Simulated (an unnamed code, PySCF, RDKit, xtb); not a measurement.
**NbNHCl3: ranking a sample of isomers**

A sample of isomers of NbNHCl3 is drawn. Aim: find which of them has the lowest free energy at 298.15 K, then its properties. The sample is small against all isomers, and the most stable one of this formula need not be in it. One structure proposed beforehand is put among the starts (marked given), to see whether the search confirms or beats it.

The funnel: GFN2-xTB relaxations, single points with a density functional, relaxations at PBE0-D4/def2-SVP, harmonic vibrations, and a last energy at a higher level. All values are calculated.

1 further run of the same task is left out (set aside as unsound or not needed).

**1. Drawing up candidates**

Isomers were drawn by moving bonds and hydrogen atoms under normal valences; this is a sample, not all of them. O–O, O–halogen and N–halogen bonds and N–N–N chains are not drawn. That gives 1 candidate.

| label | SMILES | spin |
| --- | --- | --- |
| c661 | [NH]=[Nb]([Cl])([Cl])[Cl] | singlet |

Candidates are built by distance geometry, with a force field where one applies, in up to four conformers (letters a to d). 4 more come from a given structure, shaken or with two atoms exchanged.

**2. First filter: tight binding**

All 6 starts are relaxed the same way. One of them, c031 (given structure shaken), in full:

The input, start.xyz:

```xyz
6
c031
Cl     2.018639    -2.013639     0.372859
Cl    -1.003405    -1.143074    -1.212089
Cl     0.973628     1.890000    -1.235420
N     -0.449377     0.723589     0.615156
Nb     0.185867    -0.418268    -0.259539
H     -1.304782     1.467869     1.409591
```

Launch:

```
$ xtb start.xyz --gfn 2 --opt
```

The program printed, shortened:

```text
* xtb version 6.7.1
[...]
          :  # basis functions                  45          :
[...]
          :  # electrons                        32          :
[...]
          :  Hamiltonian                  GFN2-xTB          :
[...]
          :  net charge                          0          :
          :  unpaired electrons                  0          :
[...]
   *** convergence criteria satisfied after 33 iterations ***
[...]
   *** GEOMETRY OPTIMIZATION CONVERGED AFTER 17 ITERATIONS ***
[...]
   *** convergence criteria satisfied after 3 iterations ***
[...]
         ::                     SUMMARY                     ::
         :::::::::::::::::::::::::::::::::::::::::::::::::::::
         :: total energy             -19.110275144608 Eh    ::
         :: gradient norm              0.000622475392 Eh/a0 ::
         :: HOMO-LUMO gap              3.053420405041 eV    ::
         ::.................................................::
         :: SCC energy               -19.176926190050 Eh    ::
         :: -> isotropic ES            0.025635165701 Eh    ::
         :: -> anisotropic ES         -0.001133161319 Eh    ::
         :: -> anisotropic XC         -0.004322591374 Eh    ::
         :: -> dispersion             -0.006667932205 Eh    ::
         :: repulsion energy           0.066651045442 Eh    ::
         :: add. restraining           0.000000000000 Eh    ::
         :: total charge              -0.000000000000 e     ::
         :::::::::::::::::::::::::::::::::::::::::::::::::::::
[...]
        16        2.0000           -0.4303811             -11.7113 (HOMO)
        17                         -0.3181700              -8.6578 (LUMO)
[...]
     #   Z          covCN         q      C6AA      α(0)
     1  17          0.768    -0.088   101.712    15.427
     2  17          0.768    -0.087   101.694    15.426
     3  17          0.768    -0.089   101.737    15.429
     4   7          1.644    -0.267    27.519     7.736
     5  41          3.089     0.294   360.328    40.047
     6   1          0.861     0.237     0.935     1.514
[...]
     #   Z sym  total        # sym  WBO       # sym  WBO       # sym  WBO
 ---------------------------------------------------------------------------
     1  17      1.581 --     5      1.332
     2  17      1.582 --     5      1.333
     3  17      1.580 --     5      1.331
     4   7      3.556 --     5      2.415     6      0.875
     5  41      6.474 --     4      2.415     2      1.333     1      1.332
                             3      1.331
     6   1      0.944 --     4      0.875
 ---------------------------------------------------------------------------
[...]
molecular dipole:
                 x           y           z       tot (Debye)
 q only:       -0.398       0.343       0.573
   full:        0.294      -0.251      -0.426       1.461
molecular quadrupole (traceless):
[...]
          | TOTAL ENERGY              -19.110275144608 Eh   |
          | GRADIENT NORM               0.000622475392 Eh/α |
          | HOMO-LUMO GAP               3.053420405041 eV   |
           -------------------------------------------------
[...]
```

**3. What the search left**

5 of the 6 relaxations converged; 4 ended on a minimum already found. 1 distinct structure remains:

| label | start | SMILES after | spin | energy (kcal/mol) |
| --- | --- | --- | --- | --- |
| c661a | given | [NH]=[Nb]([Cl])([Cl])[Cl] | singlet | 0.0 |

**4. Single points on the low minima**

A choice of the minima (the low ones first, few conformers of a pattern, up to a cap) and the lowest that fell apart get a single point at r2SCAN-D4/def2-SVP on the tight-binding geometry, and one at HF/STO-3G for comparison. The lowest singlets are also tried as triplets at the same geometry (label ending in t). The first, c661a:

The input, input.yaml:

```yaml
crystal:
  periodic: [false, false, false]
  atoms:
    - {symbol: Cl, position_ang: [1.761902, -1.557525, 0.302313]}
    - {symbol: Cl, position_ang: [-1.301353, -1.334310, -1.460216]}
    - {symbol: Cl, position_ang: [1.059021, 1.297507, -1.665239]}
    - {symbol: N, position_ang: [-0.597248, 0.619068, 1.121481]}
    - {symbol: Nb, position_ang: [0.147727, -0.158521, -0.271989]}
    - {symbol: H, position_ang: [-1.027948, 1.069781, 1.927650]}
basis:
  gaussian:
    orbitals: def2-SVP
hamiltonian:
  xc: {name: r2SCAN}
  dispersion: d4
scf:
  lower_state_search: "off"
output: {orbitals: {seedname: orbitals}}
```

Launch:

```
$ dft run input.yaml --threads 2 --pin off --max-ram 5220MiB --events-out events.jsonl --progress --plain --runs-dir runs
```

The program printed, shortened:

```text
Warning: RAYON_NUM_THREADS=2 ignored (pool sized by the plan → 2); use --threads N
Functional definition: r2SCAN
  name "r2SCAN"
[...]
1092 factors; their error is unknown
[...]
mean field -40615.86549186 eV, -1492.6055264033 hartree, gradient 6.0e-6 eV, S^2 0.000000; 0 other end points of the search recorded, 0 dependent functions left out
reference -40615.86551791 eV, -1492.6055273608 hartree; 36, 36 occupied and 68, 68 virtual orbitals, 1092 factors
Total energy: -40615.92234625 eV, -1492.6076157637 hartree
Checks for a lower state left out: stability, starts, cluster_reference, orbital_swaps, neighbouring_geometries, increment
```

Run time: 2.4 s. Hardware: 2 threads of Arm Neoverse V2, shared host.

Relative energies in kcal/mol, each column from its lowest structure that stays in one piece:

| label | SMILES | spin | GFN2-xTB | HF/STO-3G | r2SCAN-D4/def2-SVP |
| --- | --- | --- | --- | --- | --- |
| c661a | [NH]=[Nb]([Cl])([Cl])[Cl] | singlet | 0.0 | 0.0 | 0.0 |
| c661at | [NH]=[Nb]([Cl])([Cl])[Cl] | triplet | – | – | 86.4 |

**5. Refinement at PBE0-D4/def2-SVP**

2 candidates are relaxed at PBE0-D4/def2-SVP (chosen among the lowest in one piece, with other spins of them). The first, c661a:

The input, input.yaml:

```yaml
crystal:
  periodic: [false, false, false]
  atoms:
    - {symbol: Cl, position_ang: [1.761902, -1.557525, 0.302313]}
    - {symbol: Cl, position_ang: [-1.301353, -1.334310, -1.460216]}
    - {symbol: Cl, position_ang: [1.059021, 1.297507, -1.665239]}
    - {symbol: "N", position_ang: [-0.597248, 0.619068, 1.121481]}
    - {symbol: Nb, position_ang: [0.147727, -0.158521, -0.271989]}
    - {symbol: H, position_ang: [-1.027948, 1.069781, 1.927650]}
basis:
  gaussian: {orbitals: def2-SVP}
hamiltonian: {xc: {name: PBE0}, dispersion: d4}
scf: {lower_state_search: off}
relax: {f_tol: 0.003}
```

Launch:

```
$ dft run input.yaml --threads 2 --pin off --max-ram 5220MiB --events-out events.jsonl --progress --plain --runs-dir runs
```

The program printed, shortened:

```text
Warning: RAYON_NUM_THREADS=2 ignored (pool sized by the plan → 2); use --threads N
[...]
Functional definition: PBE0
  name "PBE0"
[...]
1073 factors; integrals over basis functions are off by at most 2.1e-4 eV
[...]
mean field -40603.40808112 eV, -1492.1477250027 hartree, gradient 5.1e-6 eV, S^2 0.000000; 0 other end points of the search recorded, 0 dependent functions left out
[...]
reference -40603.40813568 eV, -1492.1477270079 hartree; 36, 36 occupied and 68, 68 virtual orbitals, 1073 factors
relax step   1: F+E_penalty+E_count = -40603.62207534 eV  Δ(F+E_penalty+E_count) = +0.000e0 eV  max|allowed force component| = 1.825e0 eV/Å  Δτ_max = 0.0000 Å  (16 SCF iters, accepted)
[...]
relax step   5: F+E_penalty+E_count = -40603.91607727 eV  Δ(F+E_penalty+E_count) = -1.086e-5 eV  max|allowed force component| = 4.053e-3 eV/Å  Δτ_max = 0.0016 Å  (14 SCF iters, accepted)
[...]
relax step   6: F+E_penalty+E_count = -40603.91607794 eV  Δ(F+E_penalty+E_count) = -6.754e-7 eV  max|allowed force component| = 1.122e-3 eV/Å  Δτ_max = 0.0003 Å  (13 SCF iters, accepted)
Total energy: -40603.91613244 eV, -1492.1663955445 hartree
Atom 0 at     1.808490    -1.587121     0.477194 Å, force    -0.000262     0.000102    -0.000072 eV/Å
Atom 1 at    -1.477162    -1.346019    -1.414691 Å, force    -0.000148    -0.000146    -0.000075 eV/Å
Atom 2 at     1.054105     1.478154    -1.636285 Å, force     0.000007     0.000091    -0.000097 eV/Å
Atom 3 at    -0.546867     0.567003     1.027858 Å, force     0.000570    -0.000643    -0.001122 eV/Å
Atom 4 at     0.180735    -0.191907    -0.332490 Å, force     0.000392     0.000035     0.000299 eV/Å
Atom 5 at    -0.977200     1.015889     1.832415 Å, force    -0.000560     0.000562     0.001067 eV/Å
Dipole moment:    -0.150271     0.156697     0.280888 e Å
Checks for a lower state left out: stability, starts, cluster_reference, orbital_swaps, neighbouring_geometries, increment
```

Run time: 14 s. Hardware: 2 threads of Arm Neoverse V2, shared host.

Energy change by step (eV): 0.0000, -0.2709, -0.2930, -0.2940, -0.2940, -0.2940.

After the run. Bond lengths: Cl1–Nb5 2.292 Å, Cl2–Nb5 2.292 Å, Cl3–Nb5 2.292 Å, N4–Nb5 1.719 Å, N4–H6 1.017 Å. Angles: Cl1–Nb5–Cl2 112.0°, Cl1–Nb5–Cl3 112.0°, Cl1–Nb5–N4 106.8°, Cl2–Nb5–Cl3 112.0°, Cl2–Nb5–N4 106.8°, Cl3–Nb5–N4 106.8°, Nb5–N4–H6 180.0°.

**6. After refinement**

| label | spin | r2SCAN-D4/def2-SVP (kcal/mol) | PBE0-D4/def2-SVP, relaxed (kcal/mol) | time |
| --- | --- | --- | --- | --- |
| c661a | singlet | 0.0 | 0.0 | 14 s |
| c661at | triplet | 86.4 | 70.1 | 2.7 min |

c661a: Bond lengths: Cl1–Nb5 2.292 Å, Cl2–Nb5 2.292 Å, Cl3–Nb5 2.292 Å, N4–Nb5 1.719 Å, N4–H6 1.017 Å. Angles: Cl1–Nb5–Cl2 112.0°, Cl1–Nb5–Cl3 112.0°, Cl1–Nb5–N4 106.8°, Cl2–Nb5–Cl3 112.0°, Cl2–Nb5–N4 106.8°, Cl3–Nb5–N4 106.8°, Nb5–N4–H6 180.0°.

c661at: Bond lengths: Cl1–Nb5 2.300 Å, Cl2–Nb5 2.296 Å, Cl3–Nb5 2.300 Å, N4–Nb5 1.930 Å, N4–H6 1.019 Å. Angles: Cl1–Nb5–Cl2 105.2°, Cl1–Nb5–Cl3 112.2°, Cl1–Nb5–N4 104.0°, Cl2–Nb5–Cl3 105.2°, Cl2–Nb5–N4 126.1°, Cl3–Nb5–N4 104.0°, Nb5–N4–H6 174.9°.

**7. Are they minima? Harmonic frequencies**

The lowest few in one piece go on as finalists. Harmonic vibrations at PBE0-D4/def2-SVP test each finalist and give the zero-point energy and the thermal terms. The first, c661a:

The input, input.yaml:

```yaml
crystal:
  periodic: [false, false, false]
  atoms:
    - {symbol: Cl, position_ang: [1.808490, -1.587121, 0.477194]}
    - {symbol: Cl, position_ang: [-1.477162, -1.346019, -1.414691]}
    - {symbol: Cl, position_ang: [1.054105, 1.478154, -1.636285]}
    - {symbol: N, position_ang: [-0.546867, 0.567003, 1.027858]}
    - {symbol: Nb, position_ang: [0.180735, -0.191907, -0.332490]}
    - {symbol: H, position_ang: [-0.977200, 1.015889, 1.832415]}
basis:
  gaussian: {orbitals: def2-SVP}
phonons: {}
hamiltonian: {xc: {name: PBE0}, dispersion: d4}
scf: {lower_state_search: "off"}
```

Launch:

```
$ dft run input.yaml --threads 2 --pin off --max-ram 5220MiB --events-out events.jsonl --progress --plain --runs-dir runs
```

The program printed, shortened:

```text
Warning: RAYON_NUM_THREADS=2 ignored (pool sized by the plan → 2); use --threads N
[... 2 set-up lines as earlier in the session ...]
[...]
1070 factors; integrals over basis functions are off by at most 2.0e-4 eV
[...]
mean field -40603.70845921 eV, -1492.1587636938 hartree, gradient 7.3e-6 eV, S^2 0.000000; 0 other end points of the search recorded, 0 dependent functions left out
[...]
reference -40603.70851371 eV, -1492.1587656967 hartree; 36, 36 occupied and 68, 68 virtual orbitals, 1070 factors
[...]
1070 factors; integrals over basis functions are off by at most 2.0e-4 eV
mean field -40603.70848316 eV, -1492.1587645741 hartree, gradient 2.8e-6 eV, S^2 0.000000; 0 other end points of the search recorded, 0 dependent functions left out
[...]
reference -40603.70853766 eV, -1492.1587665770 hartree; 36, 36 occupied and 68, 68 virtual orbitals, 1070 factors
[...]
reference -40603.70838698 eV, -1492.1587610396 hartree; 36, 36 occupied and 68, 68 virtual orbitals, 1070 factors
Total energy: -40603.91613132 eV, -1492.1663955032 hartree
Atom 0 at     1.808490    -1.587121     0.477194 Å, force    -0.000254     0.000099    -0.000069 eV/Å
Atom 1 at    -1.477162    -1.346019    -1.414691 Å, force    -0.000148    -0.000146    -0.000078 eV/Å
Atom 2 at     1.054105     1.478154    -1.636285 Å, force     0.000010     0.000092    -0.000099 eV/Å
Atom 3 at    -0.546867     0.567003     1.027858 Å, force     0.000593    -0.000665    -0.001155 eV/Å
Atom 4 at     0.180735    -0.191907    -0.332490 Å, force     0.000365     0.000051     0.000323 eV/Å
Atom 5 at    -0.977200     1.015889     1.832415 Å, force    -0.000566     0.000569     0.001077 eV/Å
Dipole moment:    -0.150270     0.156696     0.280887 e Å
Vibrations: 100.05 100.21 131.64 209.79 209.81 387.41 437.10 437.13 587.41 587.45 1056.13 3653.73 cm⁻¹, zero-point energy 0.489604 eV
Checks for a lower state left out: stability, starts, cluster_reference, orbital_swaps, neighbouring_geometries, increment
```

Run time: 75 s. Hardware: 2 threads of Arm Neoverse V2, shared host.

**8. Zero-point energy and free-energy terms**

At 298.15 K and 1 atm, ideal gas, rigid rotor and harmonic oscillator:

| label | SMILES | spin | point group | lowest mode (cm⁻¹) | zero-point (kcal/mol) | G − E (kcal/mol) |
| --- | --- | --- | --- | --- | --- | --- |
| c661a | [NH]=[Nb]([Cl])([Cl])[Cl] | singlet | C3v | 100 | 11.3 | -9.4 |
| c661at | [NH]=[Nb]([Cl])([Cl])[Cl] | triplet | Cs | 65 | 9.7 | -13.3 |

**9. Last filter: a higher level**

Each finalist gets a single point at CCSD(T)/def2-SVP + MP2/def2-TZVPP - MP2/def2-SVP.

c661a, CCSD(T)/def2-SVP:

Edit input.yaml of step 7 so:

```diff
@@ -11,4 +11,2 @@
   gaussian: {orbitals: def2-SVP}
-phonons: {}
-hamiltonian: {xc: {name: PBE0}, dispersion: d4}
-scf: {lower_state_search: "off"}
+correlation: {method: ccsd_t, frozen_orbitals: {H: 0, Nb: 0, "N": 1, Cl: 5}}
```

Launch:

```
$ dft run input.yaml --threads 2 --pin off --max-ram 5220MiB --events-out events.jsonl --progress --plain --runs-dir runs
```

The program printed, shortened:

```text
Warning: RAYON_NUM_THREADS=2 ignored (pool sized by the plan → 2); use --threads N
Functional definition: HF
  name "HF"
[...]
998 factors; integrals over basis functions are off by at most 5.6e-4 eV
[...]
mean field -40534.74413326 eV, -1489.6243714611 hartree, gradient 2.7e-6 eV, S^2 0.000000; 0 other end points of the search recorded, 0 dependent functions left out
16 core orbitals not correlated: weight in the atoms' cores, before any rotation towards them, 1.000 or more for the frozen orbitals, at most 0.000 for the correlated occupied ones
reference -40534.74413326 eV, -1489.6243714611 hartree; 20, 20 occupied and 68, 68 virtual orbitals, 998 factors
second order -24.87467517 eV of doubles, -0.00000000 eV of singles
cycle   1  -23.55889572 eV  change     1.3e0 eV  update   2.4e-1
[...]
cycle  12  -24.80408846 eV  change   -2.0e-5 eV  update   1.2e-5
perturbative correction -1.12654723 eV, -0.0413998471 hartree
Total energy: -40560.67476895 eV, -1490.5773047462 hartree
```

Run time: 13 s. Hardware: 2 threads of Arm Neoverse V2, shared host.

**10. c661a at MP2/def2-TZVPP**

Edit input.yaml of step 9 so:

```diff
@@ -10,3 +10,6 @@
 basis:
-  gaussian: {orbitals: def2-SVP}
-correlation: {method: ccsd_t, frozen_orbitals: {H: 0, Nb: 0, "N": 1, Cl: 5}}
+  gaussian:
+    orbitals: def2-TZVPP
+correlation:
+  method: mp2
+  frozen_orbitals: {H: 0, Nb: 0, "N": 1, Cl: 5}
```

Launch:

```
$ dft run input.yaml --threads 2 --pin off --max-ram 5220MiB --events-out events.jsonl --progress --plain --runs-dir runs
```

The program printed:

```text
Warning: RAYON_NUM_THREADS=2 ignored (pool sized by the plan → 2); use --threads N
[... 2 set-up lines as earlier in the session ...]
  exchange = exact_x
  correlation = 0
1407 factors; integrals over basis functions are off by at most 7.6e-4 eV
mean field evaluation 1: about -40541.8070 eV, gradient 6.1e1 eV
mean field evaluation 2: about -40542.0382 eV, gradient 6.1e1 eV
mean field evaluation 4: about -40549.8659 eV, gradient 4.7e0 eV
mean field evaluation 8: about -40549.9545 eV, gradient 4.5e-1 eV
mean field evaluation 16: about -40549.9555 eV, gradient 1.9e-6 eV
mean field -40549.95553287 eV, -1490.1833800860 hartree, gradient 1.9e-6 eV, S^2 0.000000; 0 other end points of the search recorded, 0 dependent functions left out
16 core orbitals not correlated: weight in the atoms' cores, before any rotation towards them, 1.000 or more for the frozen orbitals, at most 0.000 for the correlated occupied ones
reference -40549.95553287 eV, -1490.1833800860 hartree; 20, 20 occupied and 191, 191 virtual orbitals, 1407 factors
second order -34.20767040 eV of doubles, -0.00000000 eV of singles
Total energy: -40584.16320328 eV, -1491.4404887866 hartree
```

Wall time 6 s (2 threads of Arm Neoverse V2, shared host).

**11. c661at at CCSD(T)/def2-SVP**

The input, input.yaml:

```yaml
crystal:
  periodic: [false, false, false]
  atoms:
    - {symbol: Cl, position_ang: [1.699229, -1.654222, 0.434750]}
    - {symbol: Cl, position_ang: [-1.238231, -1.504418, -1.729326]}
    - {symbol: Cl, position_ang: [0.940918, 1.425466, -1.688478]}
    - {symbol: "N", position_ang: [-0.518476, 0.715305, 1.233040]}
    - {symbol: Nb, position_ang: [0.073239, -0.226668, -0.344448]}
    - {symbol: H, position_ang: [-0.914577, 1.180538, 2.048462]}
basis:
  gaussian:
    orbitals: def2-SVP
magnetization:
  spin_polarized: true
  initial_magnetization: 2
correlation:
  method: ccsd_t
  frozen_orbitals: {H: 0, Nb: 0, "N": 1, Cl: 5}
scf:
  omitted_lower_state_checks: [cluster_reference]
```

Launch:

```
$ dft run input.yaml --threads 2 --pin off --max-ram 5220MiB --events-out events.jsonl --progress --plain --runs-dir runs
```

The program printed, shortened:

```text
Warning: RAYON_NUM_THREADS=2 ignored (pool sized by the plan → 2); use --threads N
[... 2 set-up lines as earlier in the session ...]
[...]
996 factors; integrals over basis functions are off by at most 7.1e-4 eV
[...]
mean field -40533.40330294 eV, -1489.5750968556 hartree, gradient 4.2e-6 eV, S^2 2.016940; 14 other end points of the search recorded, 0 dependent functions left out
16 core orbitals not correlated: weight in the atoms' cores, before any rotation towards them, 1.000 or more for the frozen orbitals, at most 0.000 for the correlated occupied ones
reference -40533.40330294 eV, -1489.5750968556 hartree; 21, 19 occupied and 67, 69 virtual orbitals, 996 factors
second order -21.94926003 eV of doubles, -0.00000000 eV of singles
cycle   1  -22.16198674 eV  change   -2.1e-1 eV  update   1.8e-1
[...]
cycle  16  -23.02118528 eV  change    1.1e-5 eV  update   3.6e-5
perturbative correction -0.87397060 eV, -0.0321178271 hartree
Total energy: -40557.29845882 eV, -1490.4532276373 hartree
Checks for a lower state left out: cluster_reference
```

It took 79 s on 2 threads of Arm Neoverse V2, shared host; peak memory 1 GiB.

**12. Putting it together**

Energies in kcal/mol from c661a; G adds the thermal terms to the CCSD(T)/def2-SVP + MP2/def2-TZVPP - MP2/def2-SVP energy. The columns left of the relaxed level are at the tight-binding geometries.

| label | SMILES | spin | r2SCAN-D4/def2-SVP | PBE0-D4/def2-SVP | HF/def2-SVP | MP2/def2-SVP | CCSD(T)/def2-SVP + MP2/def2-TZVPP - MP2/def2-SVP | G | share at equilibrium | T1 |
| --- | --- | --- | --- | --- | --- | --- | --- | --- | --- | --- |
| c661a | [NH]=[Nb]([Cl])([Cl])[Cl] | singlet | 0.0 | 0.0 | 0.0 | 0.0 | 0.0 | 0.0 | 100.0 % | 0.019 |
| c661at | [NH]=[Nb]([Cl])([Cl])[Cl] | triplet | 86.4 | 70.1 | 30.9 | 98.4 | 76.8 | 72.8 | < 0.1 % | 0.023 |

Lowest found: c661a, `[NH]=[Nb]([Cl])([Cl])[Cl]`, a singlet of point group C3v. Bond lengths: Cl1–Nb5 2.292 Å, Cl2–Nb5 2.292 Å, Cl3–Nb5 2.292 Å, N4–Nb5 1.719 Å, N4–H6 1.017 Å. Angles: Cl1–Nb5–Cl2 112.0°, Cl1–Nb5–Cl3 112.0°, Cl1–Nb5–N4 106.8°, Cl2–Nb5–Cl3 112.0°, Cl2–Nb5–N4 106.8°, Cl3–Nb5–N4 106.8°, Nb5–N4–H6 180.0°.

```xyz
6

Cl    1.8085   -1.5871    0.4772
Cl   -1.4772   -1.3460   -1.4147
Cl    1.0541    1.4782   -1.6363
N    -0.5469    0.5670    1.0279
Nb    0.1807   -0.1919   -0.3325
H    -0.9772    1.0159    1.8324
```

(Part 1 of 2 ends here.)
